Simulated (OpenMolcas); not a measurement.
# Ir⁵⁺ among point charges: CASSCF and CASPT2 levels and susceptibility

How does a field of 3 point charges split the states of Ir⁵⁺, and what χT follows?

The numbers are computed with OpenMolcas 26.06 (state-averaged CASSCF and CASPT2, spin-orbit coupling by RASSI with atomic mean-field integrals), except any that are marked as measured or tabulated.

## (1) Starting point

```
Species                           : Ir⁵⁺ (iridium, Z = 77, 72 electrons)
Basis                             : ANO-RCC-VTZP [8s7p5d3f1g], 84 functions
Scalar Hamiltonian                : DKH2, point nucleus
Inactive shells                   : 1s 2s 2p 3s 3p 3d 4s 4p 4d 4f 5s 5p
Active space                      : 4 electrons in 5 orbitals (5d)
Some configurations of this space : 5d⁴
Orbitals                          : optimised for each spin and parity, averaged over all roots
```

The outer shells:

5d4
```
5d [↑ ][↑ ][↑ ][↑ ][  ]
```

The ion sits among 3 point charges of -1 e arranged as a planar triangle (D3h), 2.03 Å from the ion.

Each step is its own input file, run in one work folder so that later steps find the files of earlier ones. Labels, J, g values, rates, χT and fits are worked out afterwards by a script from the matrices that RASSI stores.

## (2) GATEWAY and SEWARD: basis and integrals

The input, a.inp:

```
&GATEWAY
Coord
1

Ir 0.0 0.0 0.0
Basis=ANO-RCC-VTZP
Group=NoSym
NoMove
AngMom=0.0 0.0 0.0
AMFI
XField
3 Angstrom 0
2.030000 0.000000 0.000000 -1.000000
-1.015000 1.758032 0.000000 -1.000000
-1.015000 -1.758032 0.000000 -1.000000
&SEWARD
```

The run is started by

```sh
$ OMP_NUM_THREADS=1 MOLCAS_MEM=1689 MOLCAS_PROJECT=a pymolcas a.inp > a.log
```

What it wrote:

```text
Basis set label: IR.ANO-RCC...8S7P5D3F1G.

      Electronic valence basis set:
      ------------------
      Associated Effective Charge  77.000000 au
      Associated Actual Charge     77.000000 au
      Nuclear Model: Point charge

      Shell  nPrim  nBasis  Cartesian Spherical Contaminant
         s      24       8        X
         p      21       7        X
         d      15       5                 X
         f      11       3                 X
         g       4       1                 X
                  Relativistic Douglas-Kroll-Hess integrals:
                    - DKH order of Hamiltonian: 2
                    - DKH order of Properties : 0
                  Atomic mean-field integrals
```

## (3) CASSCF: quintets, 5 roots

The input, a.inp:

```
&RASSCF
FileOrb=start.orb
Symmetry=1
Spin=5
nActEl=4 0 0
Inactive=34
Ras2=5
CIRoot=5 5 1
SDav=5
CIMx=300
Iter=120 100
PrWF=0.3
OrbListing=Nothing
MaxOrb=0
>>> COPY $Project.JobIph JOB001
```

start.orb holds the contracted functions of the basis, ordered by shell, or the orbitals of the step before.

What it wrote, shortened:

```text
[...]
      Number of active orbitals                  5
[...]
      Spin quantum number                      2.0
[...]
      Active orbitals                            5
[...]
      Number of CSFs                             5
      Number of root(s) required                 5
[...]
      Convergence after  8 iterations
[...]
      Natural orbitals and occupation numbers for root  1
      sym 1:   1.000000  -0.000000   1.000000   1.000000   1.000000
      Natural orbitals and occupation numbers for root  2
      sym 1:  -0.000000   1.000000   1.000000   1.000000   1.000000
      Natural orbitals and occupation numbers for root  3
      sym 1:   0.000000   1.000000   1.000000   1.000000   1.000000
::    RASSCF root number  1 Total energy: -17809.10244429
::    RASSCF root number  2 Total energy: -17809.10244428
::    RASSCF root number  3 Total energy: -17809.07535740
::    RASSCF root number  4 Total energy: -17809.07535740
::    RASSCF root number  5 Total energy: -17809.07105534
```

## (4) CASSCF: triplets, 45 roots

The input, a.inp:

```
&RASSCF
FileOrb=start.orb
Symmetry=1
Spin=3
nActEl=4 0 0
Inactive=34
Ras2=5
CIRoot=45 45 1
SDav=45
CIMx=300
Iter=120 100
PrWF=0.3
OrbListing=Nothing
MaxOrb=0
>>> COPY $Project.JobIph JOB002
```

The run is started by

```sh
$ OMP_NUM_THREADS=1 MOLCAS_MEM=1689 MOLCAS_PROJECT=a pymolcas a.inp > a.log
```

What it wrote, shortened:

```text
[...]
      Number of active orbitals                  5
[...]
      Spin quantum number                      1.0
[...]
      Active orbitals                            5
[...]
      Number of CSFs                            45
      Number of root(s) required                45
[...]
      Convergence after  7 iterations
[...]
      Natural orbitals and occupation numbers for root  1
      sym 1:   0.528214   0.528218   1.052739   1.052741   0.838087
      Natural orbitals and occupation numbers for root  2
      sym 1:   0.528029   0.528034   1.051210   1.051208   0.841519
      Natural orbitals and occupation numbers for root  3
      sym 1:   1.018036   0.077537   0.945369   0.979037   0.980020
::    RASSCF root number  1 Total energy: -17809.00739870
::    RASSCF root number  2 Total energy: -17809.00737285
::    RASSCF root number  3 Total energy: -17809.00646260
[...]
::    RASSCF root number 27 Total energy: -17808.96962484
::    RASSCF root number 28 Total energy: -17808.96962484
::    RASSCF root number 29 Total energy: -17808.96839917
::    RASSCF root number 30 Total energy: -17808.96833413
```

## (5) CASSCF: singlets, 50 roots

The input, a.inp:

```
&RASSCF
FileOrb=start.orb
Symmetry=1
Spin=1
nActEl=4 0 0
Inactive=34
Ras2=5
CIRoot=50 50 1
SDav=50
CIMx=300
Iter=120 100
PrWF=0.3
OrbListing=Nothing
MaxOrb=0
>>> COPY $Project.JobIph JOB003
```

What it wrote, shortened:

```text
[...]
      Number of active orbitals                  5
[...]
      Spin quantum number                      0.0
[...]
      Active orbitals                            5
[...]
      Number of CSFs                            50
      Number of root(s) required                50
[...]
      Convergence after  7 iterations
[...]
      Natural orbitals and occupation numbers for root  1
      sym 1:   0.372513   1.342656   1.342656   0.372513   0.569661
      Natural orbitals and occupation numbers for root  2
      sym 1:   0.428474   1.344038   0.947797   1.040589   0.239101
      Natural orbitals and occupation numbers for root  3
      sym 1:   0.239533   1.040589   1.344038   0.427885   0.947954
::    RASSCF root number  1 Total energy: -17808.97006231
::    RASSCF root number  2 Total energy: -17808.96843384
::    RASSCF root number  3 Total energy: -17808.96843384
[...]
::    RASSCF root number 27 Total energy: -17808.91177089
::    RASSCF root number 28 Total energy: -17808.90933553
::    RASSCF root number 29 Total energy: -17808.90806026
::    RASSCF root number 30 Total energy: -17808.90219741
```

## (6) RASSI: spin-orbit coupling between the states

The input, a.inp:

```
&RASSI
NrOfJobIphs=3 5 45 50
1 2 3 4 5
1 2 3 4 5 6 7 8 9 10 11 12 13 14 15 16 17 18 19 20 21 22 23 24 25 26 27
28 29 30 31 32 33 34 35 36 37 38 39 40 41 42 43 44 45
1 2 3 4 5 6 7 8 9 10 11 12 13 14 15 16 17 18 19 20 21 22 23 24 25 26 27
28 29 30 31 32 33 34 35 36 37 38 39 40 41 42 43 44 45 46 47 48 49 50
IphNames
JOB001
JOB002
JOB003
EJob
SpinOrbit
DIPRint=1.0
SOCoupling=1000.0
Subsets=2
Property=9
'ANGMOM' 1 'ANGMOM' 2 'ANGMOM' 3 'MLTPL  1' 1 'MLTPL  1' 2 'MLTPL  1' 3
'AMFI' 1 'AMFI' 2 'AMFI' 3
SOProperty=3
'ANGMOM' 1 'ANGMOM' 2 'ANGMOM' 3
```

The run is started by

```sh
$ OMP_NUM_THREADS=1 MOLCAS_MEM=1689 MOLCAS_PROJECT=a pymolcas a.inp > a.log
```

What it wrote, shortened:

```text
SPIN-FREE ENERGIES:
  (Shifted by EMIN (a.u.) =     -17809.1024442859)
 SF State       Relative EMIN(au)   Rel lowest level(eV)    D:o, cm**(-1)      L_eff
     1             0.0000000000        0.0000000000              0.0000         2.0
     2             0.0000000058        0.0000001568              0.0013         2.0
     3             0.0270868839        0.7370716596           5944.8839         2.0
     4             0.0270868852        0.7370716941           5944.8841         2.0
     5             0.0313889428        0.8541366465           6889.0767         2.0
     6             0.0950455833        2.5863220781          20860.0944         4.8
     7             0.0950714352        2.5870255455          20865.7682         4.8
     8             0.0959816868        2.6117947523          21065.5453         4.8
     9             0.0959816923        2.6117949004          21065.5465         4.8
    10             0.0959847568        2.6118782902          21066.2191         4.5
[...]
Eigenvalues of complex Hamiltonian:
   -----------------------------------
  (Shifted by EMIN (a.u.) =     -17809.1024442859)
 SO State       Relative EMIN(au)   Rel lowest level(eV)    D:o, cm**(-1)     J-value
     1            -0.0622302690        0.0000000000              0.0000         0.4
     2            -0.0476084008        0.3978813030           3209.1291         1.1
     3            -0.0360554502        0.7122531059           5744.7087         1.2
     4            -0.0360554490        0.7122531379           5744.7090         1.2
     5            -0.0193982677        1.1655181325           9400.5377         1.7
     6            -0.0193982630        1.1655182584           9400.5387         1.7
     7            -0.0150705129        1.2832823382          10350.3701         1.9
     8            -0.0130491093        1.3382875336          10794.0169         1.7
     9            -0.0130491083        1.3382875617          10794.0171         1.7
    10            -0.0074789795        1.4898584869          12016.5191         1.9
    11            -0.0074755178        1.4899526833          12017.2788         1.9
[...]
```

These steps took 24 s in all on 1 thread of Intel Xeon 6975P-C (Granite Rapids), shared host.

States without spin-orbit coupling:

```csv
state,degeneracy,E (cm-1),free-ion L (%)
5E,2,0,D (100)
5E,2,5945,D (100)
5A1,1,6889,D (100)
3A1,1,20860,H (80)
3A2,1,20866,H (80)
3E,2,21066,H (83)
3E,2,21066,H (74)
3A2,1,21270,H (81)
3E,2,21368,H (74)
3E,2,24037,P (41)
3E,2,24430,F (81)
3A2,1,24714,P (78)
3E,2,24923,H (100)
3A1,1,25187,F (96)
3A2,1,25199,F (96)
3E,2,25823,G (50)
3A1,1,26277,G (84)
3A2,1,27540,F (72)
3E,2,27937,G (74)
3E,2,28230,F (41)
1A1,1,29054,I (96)
3E,2,29150,G (74)
1E,2,29412,I (96)
3A2,1,29420,G (75)
```

With spin-orbit coupling:

```tsv
E (cm-1)	Degeneracy	Label	2S+1	g
0.0	1	A1	5	
3209	1	A2	5	
5745	2	E	5	0.00 0.00 1.02
9401	2	E	5	0.00 0.00 4.29
10350	1	A1	5	
10794	2	E	5	0.00 0.00 3.77
12017	1	A2	5	
12017	1	A1	5	
14238	2	E	5	0.00 0.00 11.50
15151	2	E	5	0.00 0.00 6.39
15524	2	E	5	0.00 0.00 3.40
15595	1	A2	5	
18218	1	A1	5	
18219	1	A2	5	
18581	1	A1	5	
18625	2	E	5	0.00 0.00 6.41
18633	2	E	5	0.00 0.00 3.24
24100	1	A1	3	
24915	2	E	3	0.00 0.00 3.42
24997	1	A2	3	
25000	1	A1	3	
25368	2	E	3	0.00 0.00 1.55
25914	1	A1	3	
27799	2	E	3	0.00 0.00 7.56
```

The table of states holds 24 of 66 computed; the rest, higher up, is left out. Labels of spin-orbit levels are those of the rotation subgroup (D3 for D3h). Principal g values are given for doublets only; a zero marks a field direction without first-order Zeeman splitting.

Powder χT (cm³ K/mol): 0.00 at 2 K, 0.00 at 5 K, 0.00 at 10 K, 0.00 at 20 K, 0.01 at 50 K, 0.02 at 100 K, 0.03 at 150 K, 0.05 at 200 K, 0.06 at 250 K, 0.07 at 300 K.

Orbitals of the lowest block (energies include the constant potential of the surroundings):

```csv
shell,space,energy (hartree),mean occupation,⟨r²⟩ (bohr²)
1s,inactive,-2807.8494,2.000,0.000388
2s,inactive,-498.3037,2.000,0.00633
2p,inactive,-435.1715,6.000,0.00529
3s,inactive,-120.2042,2.000,0.0413
3p,inactive,-101.2991,6.000,0.0421
3d,inactive,-79.4797,10.000,0.0352
4s,inactive,-28.1751,2.000,0.203
4p,inactive,-21.8281,6.000,0.229
4d,inactive,-13.6774,10.000,0.264
4f,inactive,-4.6155,14.000,0.339
5s,inactive,-5.7610,2.000,1.08
5p,inactive,-3.9482,6.000,1.38
5d,RAS2,,4.000,2.34
```

(Continued in part 2 of 2.)
